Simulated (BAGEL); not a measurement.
# GaH2Cl (SMILES [H][Ga]([H])[Cl]) at 6 levels

Aim: a comparison of 6 runs (HF/3-21G, B3LYP/6-31G*, PBE0/def2-SVP, CIS/ANO-RCC-VDZP, CASSCF(12,10)/def2-SVP) of GaH2Cl. 

The calculation is run with BAGEL 1.2.2.

5 further runs of the same task are left out: 5 set aside as unsound or not needed.

## 1. The structure to begin with

GaH2Cl has 4 atoms, charge 0, and is taken as a singlet. As SMILES, `[H][Ga]([H])[Cl]`. Geometry: a GFN2-xTB relaxation, a rough one for these elements and not checked as a minimum.

Bond lengths: Ga1–Cl4 2.069 Å, Ga1–H2 1.564 Å, Ga1–H3 1.564 Å. Angles: H2–Ga1–Cl4 121.1°, H3–Ga1–Cl4 121.1°, H2–Ga1–H3 117.7°.

## 2. The energy at HF/3-21G (run 1)

input.json

```json
{ "bagel" : [

{
  "title" : "molecule",
  "basis" : "3-21g",
  "df_basis" : "qzvpp-jkfit",
  "geometry" : [
    { "atom" : "Ga", "xyz" : [     0.10935845,     0.18267982,    -0.00117163 ] },
    { "atom" : "H", "xyz" : [     3.06519247,     0.19500084,     0.02286569 ] },
    { "atom" : "H", "xyz" : [    -1.27605646,     2.79363882,    -0.03701973 ] },
    { "atom" : "Cl", "xyz" : [    -1.89849445,    -3.17131949,     0.01532568 ] }
  ]
},

{
  "title" : "hf",
  "df" : false
},

{
  "title" : "print",
  "file" : "orbitals.molden",
  "orbitals" : true
}

]}
```

Run with:

```
BAGEL_NUM_THREADS=1 BAGEL input.json > input.out
```

The program printed:

```text
* using 1 threads per process

  ===============================================================
  ===============================================================

  *** Geometry ***

  { "atom" : "Ga", "xyz" : [      0.109358,      0.182680,     -0.001172 ] },
  { "atom" : "H", "xyz" : [      3.065192,      0.195001,      0.022866 ] },
  { "atom" : "H", "xyz" : [     -1.276056,      2.793639,     -0.037020 ] },
  { "atom" : "Cl", "xyz" : [     -1.898494,     -3.171319,      0.015326 ] },

  Number of auxiliary basis functions:      430

  Since a DF basis is specified, we compute 2- and 3-index integrals:
    o Being stored without compression. Storage requirement is 0.005 GB

  Number of basis functions:       39
  Number of electrons      :       50

    * METHOD: MOLECULE                             0.08

  *** RHF ***

  === Nuclear Repulsion ===
   161.6548196345

      * DIIS with orbital gradients will be used.

  === RHF iteration (3-21g) ===
      0      -2372.01050559          0.02611760           0.04
      1      -2372.30814638          0.00539763           0.04
      2      -2372.32179871          0.00167498           0.04
      3      -2372.32290075          0.00035299           0.04
      4      -2372.32296722          0.00006412           0.04
      5      -2372.32296946          0.00001597           0.04
      6      -2372.32296961          0.00000147           0.04
      7      -2372.32296962          0.00000021           0.04
      8      -2372.32296962          0.00000003           0.06
      9      -2372.32296962          0.00000001           0.06
    * SCF iteration converged.

    * Permanent dipole moment:
           (   -0.458436,    -0.765797,     0.004135) a.u.

    * METHOD: HF                                   0.54

    * METHOD: PRINT                                0.00

  ===============================================================
```

It took 1 s on 1 thread of Intel Xeon 6975P-C (Granite Rapids), shared host; peak memory 0.08 GiB.

## 3. Energy and gradient at B3LYP/6-31G(d) (density fitting with qzvpp-jkfit, spherical functions) (run 2)

dft.json

```json
{ "bagel" : [

{
  "title" : "molecule",
  "basis" : "6-31gs.json",
  "df_basis" : "qzvpp-jkfit",
  "angstrom" : false,
  "geometry" : [
    { "atom" : "Ga", "xyz" : [  0.10935845,  0.18267982, -0.00117163 ] },
    { "atom" : "H", "xyz" : [  3.06519247,  0.19500084,  0.02286569 ] },
    { "atom" : "H", "xyz" : [ -1.27605646,  2.79363882, -0.03701973 ] },
    { "atom" : "Cl", "xyz" : [ -1.89849445, -3.17131949,  0.01532568 ] }
  ]
},
{
  "title" : "force",
  "method" : [
    {
      "title" : "ks",
      "xc_func" : "b3lyp"
    }
  ]
}

]}
```

The basis set 6-31G* is read from a file made from the Basis Set Exchange's data (not shown).

Run with:

```
BAGEL_NUM_THREADS=1 BAGEL dft.json > dft.out
```

The program printed:

```text
* using 1 threads per process

  ===============================================================
  ===============================================================

  *** Geometry ***

  { "atom" : "Ga", "xyz" : [      0.109358,      0.182680,     -0.001172 ] },
  { "atom" : "H", "xyz" : [      3.065192,      0.195001,      0.022866 ] },
  { "atom" : "H", "xyz" : [     -1.276056,      2.793639,     -0.037020 ] },
  { "atom" : "Cl", "xyz" : [     -1.898494,     -3.171319,      0.015326 ] },

[... 14 lines left out ...]
    * Removing 5270 points whose weight is below 1.00e-10
[... 13 lines left out ...]
    * SCF iteration converged.
[... 1 line left out ...]
    * Permanent dipole moment:
           (   -0.252652,    -0.422041,     0.002289) a.u.

  * Nuclear energy gradient

    o Atom   0
        x         -0.0210892201
        y         -0.0352077354
        z          0.0001539378
    o Atom   1
        x         -0.0026164271
        y          0.0058233666
        z         -0.0000703324
    o Atom   2
        x          0.0063679437
        y          0.0004470296
        z          0.0000535320
    o Atom   3
        x          0.0173217498
        y          0.0289298686
        z         -0.0001377990
  * Gradient computed with                              1.68

    * METHOD: FORCE                                4.08

  ===============================================================
```

It took 4.8 s on 1 thread of Intel Xeon 6975P-C (Granite Rapids), shared host; peak memory 0.46 GiB.

Run 3 isn't shown in full; the table further down has it.

## 4. Energy and forces at PBE0/def2-SVP (density fitting with qzvpp-jkfit) (run 4)

input.json

```json
{ "bagel": [

{
  "title": "molecule",
  "basis": "svp",
  "df_basis": "qzvpp-jkfit",
  "angstrom": true,
  "geometry": [
    { "atom": "Ga", "xyz": [       0.057870,       0.096670,      -0.000620 ] },
    { "atom": "H", "xyz": [       1.622030,       0.103190,       0.012100 ] },
    { "atom": "H", "xyz": [      -0.675260,       1.478330,      -0.019590 ] },
    { "atom": "Cl", "xyz": [      -1.004640,      -1.678190,       0.008110 ] }
  ]
},

{
  "title": "force",
  "method": [
    {
      "title": "ks",
      "xc_func": "pbe0"
    }
  ]
}

]}
```

Run with:

```
BAGEL_NUM_THREADS=1 BAGEL input.json > input.out
```

The program printed:

```text
* using 1 threads per process

  ===============================================================
  ===============================================================

  *** Geometry ***

  { "atom" : "Ga", "xyz" : [      0.109358,      0.182680,     -0.001172 ] },
  { "atom" : "H", "xyz" : [      3.065192,      0.195001,      0.022866 ] },
  { "atom" : "H", "xyz" : [     -1.276056,      2.793639,     -0.037020 ] },
  { "atom" : "Cl", "xyz" : [     -1.898494,     -3.171319,      0.015326 ] },

[... 14 lines left out ...]
    * Removing 5270 points whose weight is below 1.00e-10
[... 13 lines left out ...]
    * SCF iteration converged.
[... 1 line left out ...]
    * Permanent dipole moment:
           (   -0.206610,    -0.345130,     0.001954) a.u.

  * Nuclear energy gradient

    o Atom   0
        x         -0.0192323102
        y         -0.0321137601
        z          0.0001376438
    o Atom   1
        x         -0.0005447887
        y          0.0056162440
        z         -0.0000512133
    o Atom   2
        x          0.0052070396
        y          0.0021749137
        z          0.0000281618
    o Atom   3
        x          0.0145540925
        y          0.0243187520
        z         -0.0001149519
  * Gradient computed with                              1.92

    * METHOD: FORCE                                4.30

  ===============================================================
```

Wall time 4.8 s (1 thread of Intel Xeon 6975P-C (Granite Rapids), shared host); peak memory 0.49 GiB.

Run 5 isn't shown in full; the table further down has it.

## 5. A single-point energy at CASSCF(12,10)/def2-SVP (density fitting with tzvpp-jkfit) (run 6)

input.json

```json
{ "bagel" : [

{
  "title" : "molecule",
  "basis" : "svp",
  "df_basis" : "tzvpp-jkfit",
  "angstrom" : true,
  "finite_nucleus" : true,
  "geometry" : [
    { "atom" : "Ga", "xyz" : [       0.057870,       0.096670,      -0.000620 ] },
    { "atom" : "H", "xyz" : [       1.622030,       0.103190,       0.012100 ] },
    { "atom" : "H", "xyz" : [      -0.675260,       1.478330,      -0.019590 ] },
    { "atom" : "Cl", "xyz" : [      -1.004640,      -1.678190,       0.008110 ] }
  ]
},

{
  "title" : "hf",
  "charge" : 0
},

{
  "title" : "casscf",
  "nstate" : 1,
  "nact" : 10,
  "nclosed" : 19,
  "charge" : 0,
  "maxiter" : 200,
  "fci_algorithm" : "knowles",
  "natocc" : true
},

{
  "title" : "print",
  "file" : "orbitals.molden",
  "orbitals" : true
}

]}
```

Run with:

```
BAGEL_NUM_THREADS=1 BAGEL input.json > input.out
```

The program printed:

```text
* using 1 threads per process

  ===============================================================
  ===============================================================

  *** Geometry ***

  { "atom" : "Ga", "xyz" : [      0.109358,      0.182680,     -0.001172 ] },
  { "atom" : "H", "xyz" : [      3.065192,      0.195001,      0.022866 ] },
  { "atom" : "H", "xyz" : [     -1.276056,      2.793639,     -0.037020 ] },
  { "atom" : "Cl", "xyz" : [     -1.898494,     -3.171319,      0.015326 ] },

[... 23 lines left out ...]
    * SCF iteration converged.
[... 1 line left out ...]
    * Permanent dipole moment:
[... 22 lines left out ...]
    * Second-order optimization converged. *

     guess   0:   closed 111111....           open ..........

  === FCI iteration ===

      0  0     -2383.55174923     1.52e-03      0.04
      1  0     -2383.60913639     4.30e-04      0.04
      2  0     -2383.61236582     1.04e-04      0.04
[... 10 lines of this table left out ...]
     13  0 *   -2383.61252775     4.83e-11      0.04

     * ci vector, state   0, <S^2> = 0.0000
       222222....    -0.9804616662
       22222.2...     0.0768839802

    * METHOD: CASSCF                              70.17

    * METHOD: PRINT                                0.00

  ===============================================================
```

It took 71 s on 1 thread of Intel Xeon 6975P-C (Granite Rapids), shared host; peak memory 0.12 GiB.

## 6. The series

| run | level | integral approximation | task | energy (Eh) | dipole moment (D) | wall time |
| --- | --- | --- | --- | --- | --- | --- |
| 1 | HF/3-21G | none | energy | -2372.322970 | 2.27 | 1 s |
| 2 | B3LYP/6-31G* (density fitting with qzvpp-jkfit, spherical functions) | qzvpp-jkfit | gradient | -2386.051203 | 1.25 | 4.8 s |
| 3 | B3LYP/6-31G* (density fitting with qzvpp-jkfit, Cartesian functions) | qzvpp-jkfit | energy | -2386.059460 | 1.25 | 4.8 s |
| 4 | PBE0/def2-SVP (density fitting with qzvpp-jkfit) | qzvpp-jkfit | gradient | -2385.489177 | 1.02 | 4.8 s |
| 5 | CIS/ANO-RCC-VDZP (DKH2, density fitting with svp-jkfit, Cartesian functions) | svp-jkfit | excited | -2404.274859 | – | 2.2 s |
| 6 | CASSCF(12,10)/def2-SVP (density fitting with tzvpp-jkfit) | tzvpp-jkfit | energy | -2383.612528 | – | 71 s |

## 7. Results

| quantity | value |
| --- | --- |
| run 6: total energy | -2383.61253 Eh |

In words: Over runs 1, 2, 3, 4 the dipole moment (its size) runs from 1.02 D (PBE0/def2-SVP) to 2.27 D (HF/3-21G). The two ends differ in method and basis. Totals of different functionals can't be ranked against each other. Some runs of one species differ in core potentials or relativity; totals across that change don't compare. All runs together took 89 s, the longest 71 s.
